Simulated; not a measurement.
**BiAu2: one candidate structure**

Aim: relax BiAu2 from this start, cadmium chloride type (R-3m, No. 166), and see where it ends.

Program: an electronic-structure code. Level of theory: DFT PBE, scalar-relativistic, plane waves, PAW. These are calculated values, not measurements.

## 1. The starting structure

Symmetry: R-3m, No. 166, trigonal system. The conventional cell has a = 3.692 Å, b = 3.692 Å, c = 16.726 Å, α = 90.00°, β = 90.00°, γ = 120.00°. Around Bi (site symmetry -3m) lie 6 Au at 2.55 Å. Au (site symmetry 3m) is surrounded by 3 Bi at 2.55 Å.

As a file:

```
CELL_PARAMETERS angstrom
1.84594 1.06575 5.57521
-1.84594 1.06575 5.57521
0.00000 -2.13151 5.57521
ATOMIC_POSITIONS crystal
Bi 0.00000 0.00000 0.00000
Au 0.75000 0.75000 0.75000
Au 0.25000 0.25000 0.25000
```

## 2. A first look at the start

input.yaml

```yaml
crystal:
  lattice:
    - [1.8459404782, 1.065754232, 5.5752124596]
    - [-1.8459404782, 1.065754232, 5.5752124596]
    - [0.0, -2.131508464, 5.5752124596]
  atoms:
    - { symbol: Bi, position: [0.0, 0.0, 0.0] }
    - { symbol: Au, position: [0.75, 0.75, 0.75] }
    - { symbol: Au, position: [0.25, 0.25, 0.25] }
basis:
  ecutwfc: 420
kpoints:
  mp_grid: { grid: [6, 6, 6] }
hamiltonian:
  xc: pbe
scf:
  occupations: { method: gaussian, width: 0.1 }
  lower_state_search: "off"
output:
  forces: true
  stress: true
  eigenvalues: true
```

Command:

```sh
$ dft run input.yaml --threads 1 --pin off --max-ram 2560MiB --backend cpu --events-out ev --progress --plain --runs-dir out
```

What it wrote, shortened:

```text
[...]
SCF converged after 6 iterations
Free energy (F): -38691.840965 eV
[...]
E sigma→0 (E₀):  -38691.839126 eV
Entropy (-TS):   -0.003678 eV (-1.226 meV/atom)
Fermi energy:    16.607767 eV
[...]
--- Forces (eV/Å), atoms counted from 1 ---
  atom   1  Bi     0.00000000     0.00000000    -0.00000000
  atom   2  Au     0.00000000     0.00000000     5.51320492
  atom   3  Au     0.00000000    -0.00000000    -5.51320492
[...]
--- Stress (GPa, compression-positive) ---
       40.658986       0.000000       0.000000
        0.000000      40.658986      -0.000000
        0.000000      -0.000000      31.531721
  P = ⅓ Tr σ = 37.6166 GPa (376.166 kbar)
--- Band table (eV; the first three rows and the last of 32) ---
[...]
```

It took 3.7 s on 1 thread of Arm Neoverse V2, shared host; peak memory 0.35 GiB.

The probe gives pressure 37.6 GPa, largest force 5.51 eV/Å, gap on this mesh none (metal). With stress or forces this large, a rough relaxation on a coarse mesh goes ahead of the careful one.

## 3. Coarse relaxation

input.yaml, as its differences from that of step 2:

```diff
@@ -22 +22,6 @@
   eigenvalues: true
+relax:
+  adjacent_minimum: "off"
+  f_tol: 0.04
+  max_steps: 70
+  cell: { stress_tol: 0.4 }
```

Command:

```sh
$ dft run input.yaml --threads 1 --pin off --max-ram 2560MiB --backend cpu --events-out ev --progress --plain --runs-dir out
```

What it wrote:

```text
Warning: RAYON_NUM_THREADS=1 ignored (pool sized by the plan → 1); use --threads N
basis.fft_grid_basis auto: the FFT boxes are laid along the combinations [[1, 0, -1], [0, 1, -1], [0, 0, 1]] of the cell's own vectors, 3.692, 3.692 and 5.969 Å long. The dense box has 25×25×40 points. Along the cell's own vectors, as sized, it would have 40×40×40, 2.56 times as many. Of the 12 symmetry operations that the crystal satisfies within crystal.symmetry.tolerance (time reversal apart; of a slab, those that keep its plane) the dense box along the cell's own vectors carries 12, and the one as laid loses 8 of those. basis.fft_grid_basis: typed keeps the cell's own vectors: state it where this run's energies or levels are differenced outside the engine with another run's, or held beside a run that keeps those vectors.
Engine: dft, aarch64-unknown-linux-gnu
Pseudopotentials: kind: paw
Pseudopotential: Bi, paw, valence charge 15, recommended cutoff 420 eV (normal), Bi.paw
Pseudopotential: Au, paw, valence charge 19, recommended cutoff 420 eV (normal), Au.paw
Functional definition: PBE
  parameter kappa = 0.804
  parameter beta = 0.06672455060314922
  exchange = pbe_x(kappa = kappa, mu = beta*pi^2/3)
  correlation = pbe_c(beta = beta)
Crystal: 3 atoms, lattice volume = 65.809 Å³
Basis set: ecut = 420 eV, 1273 PW (Γ), FFT grids on a1−a3, a2−a3, a3, exchange–correlation on 50×50×80 points (8 copies of the dense FFT grid, shifted against one another)
Bands: 32, of which v1, the nominal top of the filled ones, is band 27 counted from 1 (26 counted from 0)
Symmetry: 12 space group operations
Space group: R-3m (ITA 166), of the structure as read, at distance tolerance 4.0e-5 Å
k-points: 32 of 216
Non-local potential: Bi, projectors of the file, l = 0: 2, l = 1: 2, l = 2: 2, l = 3: 2
Non-local potential: Au, projectors of the file, l = 0: 3, l = 1: 2, l = 2: 2, l = 3: 1
PAW form: soft (Blöchl's): semilocal exchange-correlation on the pseudo side does not see the compensation charge
PAW one-centre angular grid: Bi, 590 points (default); XC on 64 Gauss nodes
PAW one-centre angular grid: Au, 590 points (default); XC on 64 Gauss nodes
Initial density: superposition of atomic densities (neutral atoms: chi_scale 0, normalization atom), corrected by the library's trained network
Initial wavefunctions: pseudopotential atomic-orbital guess
Functional: x = pbe(κ = 0.804, μ = 0.2195149727645171), c = pbe(β = 0.06672455060314922)
SCF iter   1: F=—  HF=-38691.842444 eV  |F-HF|=—  |Δ(HF+E_count)|=         —  Δρ=3.30e-3  dr2=9.04e-3  ethr=1.77e-3  ⟨swp⟩=6.3  Hψ=4269  notcnv=0
preconditioner: auto → LDOS  [insulator: Δε(μ)=0.173 eV  Ē_g=14.937 eV  σ=0.100 eV  W_gap=0.71  n_scr=22 (ndim 8)  ℏωp=27.8 eV  f_vac=0.022  D(μ)=0.72/eV (n_scr^D=2)  ε∞_Penn≈4.5  β→1.0]
SCF iter   2: F=—  HF=-38691.843719 eV  |F-HF|=—  |Δ(HF+E_count)|=   1.27e-3  Δρ=3.50e-3  dr2=9.20e-3  ethr=1.71e-5  ⟨swp⟩=2.0  Hψ=2075  notcnv=0  defer=1
SCF iter   3: F=—  HF=-38691.841072 eV  |F-HF|=—  |Δ(HF+E_count)|=   2.65e-3  Δρ=7.43e-4  dr2=3.46e-4  ethr=1.71e-5  ⟨swp⟩=2.2  Hψ=1707  notcnv=0  defer=1
SCF iter   4: F=—  HF=-38691.840968 eV  |F-HF|=—  |Δ(HF+E_count)|=   1.04e-4  Δρ=6.20e-5  dr2=3.00e-6  ethr=6.53e-7  ⟨swp⟩=2.1  Hψ=1491  notcnv=0  defer=1
SCF iter   5: F=—  HF=-38691.840965 eV  |F-HF|=—  |Δ(HF+E_count)|=   2.92e-6  Δρ=2.59e-5  dr2=4.10e-7  ethr=5.67e-9  ⟨swp⟩=2.0  Hψ=1632  notcnv=0  defer=1
SCF iter   6: F=-38691.840965 eV  HF=-38691.840965 eV  |F-HF|=2.35e-8  |Δ(HF+E_count)|=   4.98e-8  Δρ=5.80e-6  dr2=4.74e-8  ethr=1.89e-10  ⟨swp⟩=9.0  Hψ=5064  notcnv=0
SCF 1 converged in 6 iterations: F = -38691.840965 eV  dr2 = 4.74e-8
relax step   1: F+E_penalty+E_count = -38691.84096479 eV  Δ(F+E_penalty+E_count) = +0.000e0 eV  max|allowed force component| = 5.513e0 eV/Å  Δτ_max = 0.0000 Å  P = +37.617 GPa  Ω = 65.809 Å³  (6 SCF iters, dr2 threshold 1.00e-7 eV, accepted)
Crystal: 3 atoms, lattice volume = 72.369 Å³
Basis set: ecut = 420 eV, 1435 PW (Γ), FFT grids on a1−a3, a2−a3, a3, exchange–correlation on 50×50×80 points (8 copies of the dense FFT grid, shifted against one another)
Initial density: handed on by an earlier stage of this run
Initial wavefunctions: those handed on with the density
iter 1 solved again at ethr=6.07e-4 eV; its pass at ethr=3.10e-3 eV (dr2=3.22e-1 eV) is discarded
SCF iter   1: F=—  HF=-38694.290248 eV  |F-HF|=—  |Δ(HF+E_count)|=         —  Δρ=2.18e-2  dr2=3.21e-1  ethr=6.07e-4  ⟨swp⟩=1.0  Hψ=5753  notcnv=0
preconditioner: auto → LDOS  [metal: Δε(μ)=0.076 eV  Ē_g=14.063 eV  σ=0.100 eV  W_gap=0.37  n_scr=22 (ndim 8)  ℏωp=26.6 eV  f_vac=0.013  D(μ)=0.56/eV (n_scr^D=2)  β→1.0]
SCF iter   2: F=—  HF=-38694.345184 eV  |F-HF|=—  |Δ(HF+E_count)|=   5.49e-2  Δρ=2.11e-2  dr2=5.07e-1  ethr=6.06e-4  ⟨swp⟩=3.0  Hψ=2124  notcnv=0
SCF iter   3: F=—  HF=-38694.197142 eV  |F-HF|=—  |Δ(HF+E_count)|=   1.48e-1  Δρ=1.80e-3  dr2=2.56e-3  ethr=6.06e-4  ⟨swp⟩=2.0  Hψ=1806  notcnv=0  defer=40
SCF iter   4: F=—  HF=-38694.197102 eV  |F-HF|=—  |Δ(HF+E_count)|=   3.94e-5  Δρ=1.10e-3  dr2=1.21e-3  ethr=4.83e-6  ⟨swp⟩=2.0  Hψ=1765  notcnv=0  defer=40
SCF iter   5: F=—  HF=-38694.196818 eV  |F-HF|=—  |Δ(HF+E_count)|=   2.84e-4  Δρ=1.85e-4  dr2=1.57e-5  ethr=2.27e-6  ⟨swp⟩=2.0  Hψ=1357  notcnv=0  defer=40
SCF iter   6: F=—  HF=-38694.196810 eV  |F-HF|=—  |Δ(HF+E_count)|=   8.05e-6  Δρ=2.48e-5  dr2=2.11e-7  ethr=5.66e-10  ⟨swp⟩=9.1  Hψ=5974  notcnv=0
SCF iter   7: F=-38694.196811 eV  HF=-38694.196811 eV  |F-HF|=5.58e-9  |Δ(HF+E_count)|=   2.27e-7  Δρ=4.50e-6  dr2=9.20e-9  ethr=3.98e-10  ⟨swp⟩=3.3  Hψ=3962  notcnv=0
SCF 2 converged in 7 iterations: F = -38694.196811 eV  dr2 = 9.20e-9
relax step   2: F+E_penalty+E_count = -38694.19681057 eV  Δ(F+E_penalty+E_count) = -2.356e0 eV  max|allowed force component| = 2.240e0 eV/Å  Δτ_max = 0.1950 Å  P = +9.511 GPa  Ω = 72.369 Å³  energy of the carried Pulay correction = -2.876e-3 eV  (7 SCF iters, dr2 threshold 3.00e-7 eV, accepted)
Crystal: 3 atoms, lattice volume = 71.084 Å³
Basis set: ecut = 420 eV, 1399 PW (Γ), FFT grids on a1−a3, a2−a3, a3, exchange–correlation on 50×50×80 points (8 copies of the dense FFT grid, shifted against one another)
iter 1 solved again at ethr=3.97e-4 eV; its pass at ethr=3.10e-3 eV (dr2=2.11e-1 eV) is discarded
SCF iter   1: F=—  HF=-38694.889266 eV  |F-HF|=—  |Δ(HF+E_count)|=         —  Δρ=1.70e-2  dr2=2.06e-1  ethr=3.97e-4  ⟨swp⟩=1.0  Hψ=5238  notcnv=0
preconditioner: auto → Resta (q_TF=auto, 2.598 Å⁻¹)  ε∞=4.7  [insulator: Δε(μ)=0.201 eV  Ē_g=13.927 eV  σ=0.100 eV  W_gap=0.57  n_scr=22 (ndim 8)  ℏωp=26.8 eV  f_vac=0.004  D(μ)=1.05/eV (n_scr^D=2)  ε∞_Penn≈4.7]
SCF iter   2: F=—  HF=-38694.844138 eV  |F-HF|=—  |Δ(HF+E_count)|=   4.51e-2  Δρ=8.05e-3  dr2=2.50e-2  ethr=3.89e-4  ⟨swp⟩=2.0  Hψ=1517  notcnv=0
SCF iter   3: F=—  HF=-38694.839113 eV  |F-HF|=—  |Δ(HF+E_count)|=   5.03e-3  Δρ=1.90e-3  dr2=1.17e-3  ethr=4.72e-5  ⟨swp⟩=2.0  Hψ=1411  notcnv=0
SCF iter   4: F=—  HF=-38694.839153 eV  |F-HF|=—  |Δ(HF+E_count)|=   4.07e-5  Δρ=4.71e-4  dr2=1.87e-4  ethr=2.21e-6  ⟨swp⟩=2.0  Hψ=1399  notcnv=0
SCF iter   5: F=—  HF=-38694.839145 eV  |F-HF|=—  |Δ(HF+E_count)|=   8.75e-6  Δρ=1.01e-4  dr2=4.70e-6  ethr=3.53e-7  ⟨swp⟩=2.0  Hψ=1396  notcnv=0
SCF iter   6: F=-38694.839147 eV  HF=-38694.839147 eV  |F-HF|=2.49e-8  |Δ(HF+E_count)|=   2.53e-6  Δρ=1.74e-5  dr2=1.84e-7  ethr=5.66e-10  ⟨swp⟩=4.9  Hψ=5147  notcnv=0
SCF 3 converged in 6 iterations: F = -38694.839147 eV  dr2 = 1.84e-7
relax step   3: F+E_penalty+E_count = -38694.83914717 eV  Δ(F+E_penalty+E_count) = -6.423e-1 eV  max|allowed force component| = 1.185e0 eV/Å  Δτ_max = 0.1944 Å  P = +3.636 GPa  Ω = 71.084 Å³  energy of the carried Pulay correction = -2.334e-3 eV  (6 SCF iters, dr2 threshold 3.00e-7 eV, accepted)
[... from here on, the SCF cycles and remarks between the steps are left out ...]
relax step   4: F+E_penalty+E_count = -38694.93666014 eV  Δ(F+E_penalty+E_count) = -9.751e-2 eV  max|allowed force component| = 6.608e-1 eV/Å  Δτ_max = 0.1948 Å  P = +5.482 GPa  Ω = 68.673 Å³  energy of the carried Pulay correction = -1.290e-3 eV  (7 SCF iters, dr2 threshold 3.00e-7 eV, accepted)
relax step   5: F+E_penalty+E_count = -38695.02123338 eV  Δ(F+E_penalty+E_count) = -8.457e-2 eV  max|allowed force component| = 1.824e-1 eV/Å  Δτ_max = 0.0295 Å  P = -1.111 GPa  Ω = 74.000 Å³  energy of the carried Pulay correction = -3.549e-3 eV  (6 SCF iters, dr2 threshold 3.00e-7 eV, accepted)
relax step   6: F+E_penalty+E_count = -38695.03204781 eV  Δ(F+E_penalty+E_count) = -1.081e-2 eV  max|allowed force component| = 4.834e-2 eV/Å  Δτ_max = 0.0170 Å  P = -0.406 GPa  Ω = 73.802 Å³  energy of the carried Pulay correction = -3.468e-3 eV  (6 SCF iters, dr2 threshold 3.00e-7 eV, accepted)
relax step   7: F+E_penalty+E_count = -38695.03382108 eV  Δ(F+E_penalty+E_count) = -1.773e-3 eV  max|allowed force component| = 1.020e-2 eV/Å  Δτ_max = 0.0073 Å  P = +0.022 GPa  Ω = 73.654 Å³  energy of the carried Pulay correction = -3.408e-3 eV  (5 SCF iters, dr2 threshold 3.00e-7 eV, accepted)
relax step   8: F+E_penalty+E_count = -38695.03473277 eV  Δ(F+E_penalty+E_count) = -9.117e-4 eV  max|allowed force component| = 3.989e-2 eV/Å  Δτ_max = 0.0037 Å  P = +0.172 GPa  Ω = 73.763 Å³  energy of the carried Pulay correction = -3.452e-3 eV  (7 SCF iters, accepted)
relax step   9: F+E_penalty+E_count = -38695.03207893 eV  Δ(F+E_penalty+E_count) = +2.654e-3 eV  max|allowed force component| = 8.503e-2 eV/Å  Δτ_max = 0.0066 Å  P = +0.253 GPa  Ω = 74.273 Å³  energy of the carried Pulay correction = -3.660e-3 eV  (8 SCF iters, rejected (line search))
relax step  10: F+E_penalty+E_count = -38695.03524294 eV  Δ(F+E_penalty+E_count) = -5.102e-4 eV  max|allowed force component| = 3.532e-2 eV/Å  Δτ_max = 0.0004 Å  P = +0.147 GPa  Ω = 74.004 Å³  energy of the carried Pulay correction = -3.551e-3 eV  (7 SCF iters, accepted)
Basis set: ecut = 420 eV, 1453 PW (Γ), FFT grids on a1−a3, a2−a3, a3, exchange–correlation on 54×54×80 points (8 copies of the dense FFT grid, shifted against one another)
Initial wavefunctions: pseudopotential atomic-orbital guess (no wavefunctions were taken with the density)
iter 1 solved again at ethr=1.07e-7 eV; its pass at ethr=3.10e-3 eV (dr2=5.65e-5 eV) is discarded
SCF iter   1: F=—  HF=-38695.026884 eV  |F-HF|=—  |Δ(HF+E_count)|=         —  Δρ=1.37e-3  dr2=3.74e-5  ethr=1.07e-7  ⟨swp⟩=4.4  Hψ=7012  notcnv=0
preconditioner: auto → LDOS  [metal: Δε(μ)=0.045 eV  Ē_g=13.662 eV  σ=0.100 eV  W_gap=0.24  n_scr=22 (ndim 8)  ℏωp=26.3 eV  f_vac=0.013  D(μ)=1.20/eV (n_scr^D=2)  β→1.0]
SCF iter   2: F=—  HF=-38695.037729 eV  |F-HF|=—  |Δ(HF+E_count)|=   1.08e-2  Δρ=6.92e-5  dr2=5.37e-6  ethr=7.05e-8  ⟨swp⟩=2.0  Hψ=1456  notcnv=0
SCF iter   3: F=—  HF=-38695.037745 eV  |F-HF|=—  |Δ(HF+E_count)|=   1.65e-5  Δρ=5.58e-5  dr2=2.20e-6  ethr=1.01e-8  ⟨swp⟩=2.5  Hψ=1728  notcnv=0
SCF iter   4: F=—  HF=-38695.037738 eV  |F-HF|=—  |Δ(HF+E_count)|=   7.81e-6  Δρ=6.76e-6  dr2=5.20e-8  ethr=4.15e-9  ⟨swp⟩=2.0  Hψ=1407  notcnv=0
SCF iter   5: F=—  HF=-38695.037738 eV  |F-HF|=—  |Δ(HF+E_count)|=   2.01e-8  Δρ=3.02e-6  dr2=6.77e-9  ethr=9.82e-11  ⟨swp⟩=2.0  Hψ=1420  notcnv=0
SCF iter   6: F=-38695.037738 eV  HF=-38695.037738 eV  |F-HF|=1.60e-10  |Δ(HF+E_count)|=  8.59e-10  Δρ=5.08e-7  dr2=3.97e-10  ethr=3.62e-12  ⟨swp⟩=5.2  Hψ=4035  notcnv=0
SCF 11 converged in 6 iterations: F = -38695.037738 eV  dr2 = 3.97e-10
relax step  11: F+E_penalty+E_count = -38695.03773767 eV  Δ(F+E_penalty+E_count) = -2.495e-3 eV  max|allowed force component| = 3.524e-2 eV/Å  Δτ_max = 0.0000 Å  P = +0.153 GPa  Ω = 74.004 Å³  stress off target by 1.58e-1 GPa  SCF on the basis re-selected at this cell (its energy is not comparable with the rows above)  (6 SCF iters)
basis re-selected at this cell: Δ(F+E_penalty+E_count) = -2.495e-3 eV, ΔP = +0.006 GPa vs the last step (what re-selecting the basis moved, of the pressure what is left beyond the Pulay correction that the steps carried, after the strain that the cell walked since its last selection, with what the two solves' SCF thresholds leave and, on support functions, any second-order correction that the steps lacked; it is no measure of the basis error at this ecutwfc). The dense FFT grid was sized anew with the basis: this SCF ran on 27×27×40 points, the steps before it on 25×25×40, so part of this shift can come from that change (see relax.cell in the input reference). This SCF's stress stands 1.58e-1 GPa from its target on what of the cell is left free (relax.cell.stress_tol is 4.00e-1 GPa) and its largest allowed force component is 3.52e-2 eV/Å (relax.f_tol is 4.00e-2 eV/Å): within both
SCF converged after 6 iterations
Free energy (F): -38695.037738 eV
Harris-Foulkes:  -38695.037738 eV  (|F-HF|=1.60e-10)
Internal energy: -38695.031722 eV  (E = F + TS)
E sigma→0 (E₀):  -38695.034730 eV
Entropy (-TS):   -0.006016 eV (-2.005 meV/atom)
Fermi energy:    13.903714 eV
--- Per-component energies (eV) ---
  E_band       = -717.444445
  E_kinetic    = 1511.739693
  E_local      = -6092.816029  (includes V_loc(G=0)·N_el)
  E_nonlocal   = 707.976258
  E_hartree    = 2430.265448
  E_xc         = -606.919586
  E_vxc        = -693.992082  (∫ρ·V_xc dr)
  E_paw        = -30077.024451  (= ΣΔE_a)
  E_vpaw       = -1010.885804  (= ΣTr[D̂ρ^β])
  E_aug_tail   = 0.002445  (compensation charges beyond the density's cutoff)
  E_ewald      = -6568.255500
  E_smearing   = -0.006016  (= −TS)
  E_closure    = -0.000000  (closes the sum)
  Σ components = -38695.037738   (vs F -38695.037738, Δ=0.00e0)
--- Forces (eV/Å), atoms counted from 1 ---
  atom   1  Bi     0.00000000     0.00000000     0.00000000
  atom   2  Au     0.00000000    -0.00000000     0.03523987
  atom   3  Au    -0.00000000     0.00000000    -0.03523987
  max |Σ_I F_I| component: 1.85e-17 eV/Å
--- Stress (GPa, compression-positive) ---
        0.158215       0.000000      -0.000000
        0.000000       0.158215      -0.000000
       -0.000000      -0.000000       0.142828
  P = ⅓ Tr σ = 0.1531 GPa (1.531 kbar)
--- Band table (eV; the first three rows and the last of 32) ---
  k-point 0: bands = ["-91.5093", "-91.5019", "-43.0296", "-42.9695", "-42.9539", "-42.9539", "-42.9002", "-42.9002", "-9.2076", "-9.2076", "-9.1790", "-9.1726", "-9.1726", "1.5971", "8.2364", "8.8385", "8.8385", "8.9360", "8.9360", "9.1745", "10.6365", "10.6365", "11.0125", "11.0744", "11.0809", "11.0809", "16.4934", "16.4934", "18.5730", "20.4598", "20.4598", "20.6742"]
  k-point 1: bands = ["-91.5089", "-91.5023", "-43.0284", "-42.9828", "-42.9555", "-42.9421", "-42.9008", "-42.8988", "-9.2090", "-9.1988", "-9.1771", "-9.1720", "-9.1717", "1.8559", "8.2934", "8.6185", "8.8637", "8.8862", "9.0894", "9.5231", "10.3882", "10.5919", "10.6032", "11.0236", "11.3010", "11.7490", "14.5777", "16.1233", "17.7951", "20.2402", "20.2697", "21.5236"]
  k-point 2: bands = ["-91.5078", "-91.5035", "-43.0247", "-42.9993", "-42.9586", "-42.9298", "-42.9022", "-42.8963", "-9.2135", "-9.1874", "-9.1851", "-9.1638", "-9.1576", "2.4742", "8.3370", "8.4946", "8.9870", "9.0062", "9.3859", "9.4674", "10.1596", "10.4026", "10.4728", "10.9354", "11.4275", "11.7336", "13.9721", "15.7132", "15.7411", "19.0835", "19.6775", "20.5737"]
  k-point 31: bands = ["-91.5093", "-91.5019", "-43.0292", "-42.9699", "-42.9538", "-42.9538", "-42.9002", "-42.9002", "-9.2077", "-9.2077", "-9.1796", "-9.1729", "-9.1729", "1.8839", "6.6907", "8.8890", "8.8890", "8.9049", "9.2580", "9.2580", "10.1947", "10.1947", "10.6097", "10.9887", "10.9887", "15.8999", "16.2647", "16.4262", "16.4262", "21.9015", "22.1127", "22.1127"]
--- Relaxed structure (10 steps of the walk, 9 accepted, 1 SCFs on fresh bases) ---
  F+E_penalty+E_count = -38695.03773767 eV   max|allowed force component| = 3.524e-2 eV/Å   (the final SCF, on the basis selected at the relaxed cell)
  cell:  # Å, volume = 74.0042 Å³
    - [1.981518929073776, 1.1440304871050835, 5.440880574362816]
    - [-1.981518929073776, 1.1440304871050835, 5.440880574362816]
    - [1.3189671051851288e-33, -2.288060974210167, 5.440880574362816]
  atoms:
    - { symbol: Bi, position: [2.7744146265658712e-18, 2.7744146265658712e-18, 2.7744146265658712e-18] }
    - { symbol: Au, position: [0.7815045653533274, 0.7815045653533274, 0.7815045653533274] }
    - { symbol: Au, position: [0.2184954346466727, 0.2184954346466727, 0.2184954346466727] }
```

Wall time 36 s (1 thread of Arm Neoverse V2, shared host); peak memory 0.38 GiB.

Step by step:

```
step  E - E(step 1) (eV/cell)  largest force component (eV/Å)  pressure (GPa)  volume (Å³)
   1                   0.0000                          5.5132           37.62        65.81
   2                  -2.3558                          2.2401            9.51        72.37
   3                  -2.9982                          1.1855            3.64        71.08
   4                  -3.0957                          0.6608            5.48        68.67
   5                  -3.1803                          0.1824           -1.11        74.00
   6                  -3.1911                          0.0483           -0.41        73.80
   7                  -3.1929                          0.0102            0.02        73.65
   8                  -3.1938                          0.0399            0.17        73.76
   9                  -3.1911                          0.0850            0.25        74.27
  10                  -3.1943                          0.0353            0.15        74.00
  11                  -3.1968                          0.0352            0.15        74.00
```

Step 1 is the start. Step 11 repeats the geometry before it on a plane-wave basis chosen anew for that cell, so its energy need not be comparable with the rows above. Step 9 was tried and not accepted.

Lengths and angles in the start's conventional setting:

|  | before | after | change |
| --- | --- | --- | --- |
| a (Å) | 3.692 | 3.963 | +7.3 % |
| b (Å) | 3.692 | 3.963 | +7.3 % |
| c (Å) | 16.726 | 16.323 | -2.4 % |
| volume (Å³/atom) | 21.94 | 24.67 | +12.5 % |
| shortest distance (Å) | 2.547 | 2.846 | +11.7 % |
| space group (0.01 Å) | R-3m | R-3m | same |

The run keeps the 12 symmetry operations of the start, so it could not have lowered the symmetry.

[end of part 1 of 2]
